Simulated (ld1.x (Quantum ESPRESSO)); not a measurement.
# Niobium: generating and testing a PAW potential

Task: generate the file, and judge it by its errors in other configurations, its logarithmic derivatives, its ghosts and its cutoff.

The numbers are computed with ld1.x (Quantum ESPRESSO) 7.5 (PBE, scalar-relativistic, spin-unpolarised reference atom).

## 1. The atom and the settings

The settings as typed:

| Quantity | Value |
| --- | --- |
| element | niobium (Nb, Z = 41) |
| type | PAW |
| frozen core | [Ar] 3d10 |
| valence charge | 13 |
| reference configuration | 4s2 4p6 4d4 5s1 5p0 |
| partial waves | 4s (bound): rcut 1.55, rcutus 1.80 bohr; 5s (bound): rcut 1.55, rcutus 1.80 bohr; 4p (bound): rcut 1.75, rcutus 1.80 bohr; 5p (bound, empty): rcut 1.75, rcutus 1.80 bohr; 4d (bound): rcut 2.35, rcutus 2.90 bohr; 4d channel at 1.75 Ry: rcut 2.35, rcutus 2.90 bohr |
| local potential | all-electron potential smoothed inside 1.45 bohr (lloc = -2) |
| core correction | Bessel-smoothed model core inside 1.30 bohr |
| augmentation charge | BESSEL, radius 1.70 bohr |

## 2. Generating the potential

Contents of Nb.in:

```
 &input
   title='Nb', zed=41., rel=1, dft='PBE', iswitch=3,
   config='[Kr] 4d4 5s1 5p0',
   nld=3, rlderiv=3.15, eminld=-6.0, emaxld=5.0, deld=0.02
 /
 &inputp
   pseudotype=3, lpaw=.true., tm=.true., lloc=-2, rcloc=1.45,
   nlcc=.true., new_core_ps=.true., rcore=1.30,
   which_augfun='BESSEL', rmatch_augfun=1.70,
   file_pseudopw='Nb.UPF', file_wfcaegen='ae.wfc', file_wfcncgen='nc.wfc', file_beta='beta', file_chi='chi', file_wfcusgen='us.wfc'
 /
6
4S  1  0   2.00   0.00  1.55  1.80  0.0
5S  2  0   1.00   0.00  1.55  1.80  0.0
4P  2  1   6.00   0.00  1.75  1.80  0.0
5P  3  1   0.00   0.00  1.75  1.80  0.0
4D  3  2   4.00   0.00  2.35  2.90  0.0
4D  3  2   0.00   1.75  2.35  2.90  0.0
 &test
   configts(1)='4s2 4p6 4d4 5s1 5p0'
 /
```

Run with:

```console
ld1.x < Nb.in > Nb.out
```

What the program wrote to Nb.out (without the banner and most projector matrices):

```text
     Program LD1 v.7.5
     --------------------------- All-electron run ----------------------------

     Nb
     scalar relativistic calculation

     atomic number is 41.00
     dft =PBE   lsd =0 sic =0 latt =0  beta=0.20 tr2=1.0E-14
     Exchange-correlation= PBE
                           (   1   4   3   4   0   0   0)
     mesh =1227 r(mesh) = 100.62774 a.u. xmin = -7.00 dx = 0.01250
     1 Ry =  13.60569312 eV, c = 137.03599908

     n l     nl                  e(Ry)          e(Ha)          e(eV)
     1 0     1S 1( 2.00)     -1382.4059      -691.2029    -18808.5898
     2 0     2S 1( 2.00)      -193.3636       -96.6818     -2630.8458
     2 1     2P 1( 6.00)      -172.6539       -86.3269     -2349.0758
     3 0     3S 1( 2.00)       -32.2625       -16.1312      -438.9531
     3 1     3P 1( 6.00)       -25.4924       -12.7462      -346.8419
     4 0     4S 1( 2.00)        -4.2918        -2.1459       -58.3934
     4 1     4P 1( 6.00)        -2.5372        -1.2686       -34.5207
     3 2     3D 1(10.00)       -14.4271        -7.2136      -196.2913
     4 2     4D 1( 4.00)        -0.2234        -0.1117        -3.0401
     5 0     5S 1( 1.00)        -0.2927        -0.1463        -3.9817
     5 1     5P 1( 0.00)        -0.0816        -0.0408        -1.1108

     final scf error:  2.7E-15 reached in  33 iterations

     Etot =   -7639.229153 Ry,   -3819.614576 Ha, -103937.007546 eV

     Ekin =    7865.606760 Ry,    3932.803380 Ha,  107017.031802 eV
     Encl =  -18404.451792 Ry,   -9202.225896 Ha, -250405.323176 eV
     Eh   =    3136.952470 Ry,    1568.476235 Ha,   42680.412646 eV
     Exc  =    -237.336591 Ry,    -118.668295 Ha,   -3229.128818 eV

     normalization and overlap integrals

     s(1S/1S) =  1.000000  <r> =   0.0361  <r2> =    0.0018  r(max) =   0.0235
     s(2S/2S) =  1.000000  <r> =   0.1580  <r2> =    0.0294  r(max) =   0.1335
     s(2P/2P) =  1.000000  <r> =   0.1377  <r2> =    0.0232  r(max) =   0.1066
     s(3S/3S) =  1.000000  <r> =   0.4432  <r2> =    0.2251  r(max) =   0.3961
     s(3P/3P) =  1.000000  <r> =   0.4458  <r2> =    0.2314  r(max) =   0.3912
     s(4S/4S) =  1.000000  <r> =   1.1592  <r2> =    1.5246  r(max) =   1.0371
     s(4P/4P) =  1.000000  <r> =   1.3033  <r2> =    1.9519  r(max) =   1.1179
     s(3D/3D) =  1.000000  <r> =   0.4330  <r2> =    0.2261  r(max) =   0.3325
     s(4D/4D) =  1.000000  <r> =   2.2153  <r2> =    6.2771  r(max) =   1.4902
     s(5S/5S) =  1.000000  <r> =   3.7295  <r2> =   16.0135  r(max) =   3.0769
     s(5P/5P) =  1.000000  <r> =   5.4740  <r2> =   35.3447  r(max) =   4.2585

     ------------------------ End of All-electron run ------------------------

     --------------------- Generating PAW atomic setup --------------------

      Generating local potential from pseudized AE potential:
      Matching radius rcloc =   1.4500
      Enforcing V''(0)=0 (lloc=-2)

      Local pseudo, rcloc= 1.435 Estimated cut-off energy=    15.23 Ry

      Computing core charge for nlcc:

       r > 1.32 : true rho core
      Core charge pseudized with two Bessel functions
      Integrated core pseudo-charge :   1.32
      Wfc-us  4S rcutus= 1.798  Estimated cut-off energy=    16.79 Ry
      Wfc-us  5S rcutus= 1.798  Estimated cut-off energy=    33.55 Ry
      Wfc-us  4P rcutus= 1.798  Estimated cut-off energy=    25.66 Ry
      Wfc-us  5P rcutus= 1.798  Estimated cut-off energy=    43.82 Ry
      Wfc-us  4D rcutus= 2.890  Estimated cut-off energy=    13.91 Ry
      Wfc-us  4D rcutus= 2.890  Estimated cut-off energy=    12.59 Ry

     Required augmentation: BESSEL   radius:    1.700000
     Suggested rho cutoff for augmentation:  33.96 Ry

     Estimated PAW energy = -333.522160 Ryd

     The PAW screened D coefficients
     5.86640     2.33090     0.00000     0.00000     0.00000     0.00000
     2.33090     0.81949     0.00000     0.00000     0.00000     0.00000
     0.00000     0.00000     0.58173     0.21176     0.00000     0.00000
     0.00000     0.00000     0.21176     0.03830     0.00000     0.00000
     0.00000     0.00000     0.00000     0.00000    -0.21890     0.03068
     0.00000     0.00000     0.00000     0.00000     0.03068     0.30744

     The PAW descreened D coefficients (US)
     2.07764     0.45688     0.00000     0.00000     0.00000     0.00000
     0.45688    -0.02121     0.00000     0.00000     0.00000     0.00000
     0.00000     0.00000     0.65909    -0.02309     0.00000     0.00000
     0.00000     0.00000    -0.02309    -0.06659     0.00000     0.00000
     0.00000     0.00000     0.00000     0.00000     3.59308     2.90115
     0.00000     0.00000     0.00000     0.00000     2.90115     1.78005

     ------------------- End of pseudopotential generation -------------------

     [... the all-electron block is printed once more ...]


     Computing logarithmic derivative in   3.13521
     Computing logarithmic derivative in   3.13521
     Computing the partial wave expansion
     R is outside the sphere for l=    0 j= 0.00
     R is outside the sphere for l=    0 j= 0.00
     R is outside the sphere for l=    1 j= 0.00
     R is outside the sphere for l=    1 j= 0.00
     R is outside the sphere for l=    2 j= 0.00
     R is outside the sphere for l=    2 j= 0.00

     ---------------------- Testing the pseudopotential ----------------------

     Nb
     scalar relativistic calculation

     atomic number is 41.00   valence charge is 13.00
     dft = SLA  PW   PBX  PBC   lsd =0 sic =0 latt =0  beta=0.20 tr2=1.0E-14
     mesh =1227 r(mesh) = 100.62774 xmin = -7.00 dx = 0.01250

     n l     nl             e AE (Ry)        e PS (Ry)    De AE-PS (Ry)
     1 0     4S   1( 2.00)       -4.29183       -4.29184        0.00001
     2 1     4P   1( 6.00)       -2.53723       -2.53725        0.00002
     3 2     4D   1( 4.00)       -0.22345       -0.22344       -0.00001
     2 0     5S   1( 1.00)       -0.29265       -0.29265        0.00000
     3 1     5P   1( 0.00)       -0.08164       -0.08164        0.00000

     eps = 5.4E-15  iter =  6

     Etot =   -7639.229153 Ry,   -3819.614576 Ha, -103937.007546 eV
     Etotps =  -333.522165 Ry,    -166.761083 Ha,   -4537.800231 eV

     Ekin =     162.603624 Ry,      81.301812 Ha,    2212.335003 eV
     Encl =    -351.574244 Ry,    -175.787122 Ha,   -4783.411275 eV
     Ehrt =      92.784897 Ry,      46.392449 Ha,    1262.402839 eV
     Ecxc =    -237.336442 Ry,    -118.668221 Ha,   -3229.126799 eV
     (Ecc =      -1.574301 Ry,      -0.787150 Ha,     -21.419451 eV)

     ---------------------- End of pseudopotential test ----------------------
```

It took 2.3 s on 1 thread of Neoverse-V1, shared host. This counts the later configuration tests of the new file too.

All-electron and pseudo partial waves u(r) = r·R(r), from the program's wave files:

| r (bohr) | 4s AE | 4s PS |
| --- | --- | --- |
| 0.145 | 0.2526 | 0.3478 |
| 0.290 | -0.5287 | 0.6655 |
| 0.435 | -0.3794 | 0.9273 |
| 0.580 | 0.2037 | 1.1145 |
| 0.725 | 0.7048 | 1.2183 |
| 0.870 | 0.9871 | 1.2401 |
| 1.015 | 1.0768 | 1.1905 |
| 1.160 | 1.0382 | 1.0872 |
| 1.305 | 0.9304 | 0.9512 |
| 1.450 | 0.7954 | 0.8033 |
| 1.595 | 0.6585 | 0.6603 |
| 1.740 | 0.5329 | 0.5329 |
| 1.885 | 0.4241 | 0.4241 |
| 2.030 | 0.3334 | 0.3334 |
| 2.175 | 0.2597 | 0.2597 |
| 2.320 | 0.2008 | 0.2008 |
| 2.465 | 0.1543 | 0.1543 |
| 2.610 | 0.1181 | 0.1181 |
| 2.755 | 0.0900 | 0.0900 |
| 2.900 | 0.0685 | 0.0685 |
| 3.045 | 0.0519 | 0.0519 |
| 3.190 | 0.0393 | 0.0393 |
| 3.335 | 0.0297 | 0.0297 |
| 3.480 | 0.0223 | 0.0223 |
| 3.625 | 0.0168 | 0.0168 |
| 3.770 | 0.0127 | 0.0127 |

(Continued in part 2 of 2.)
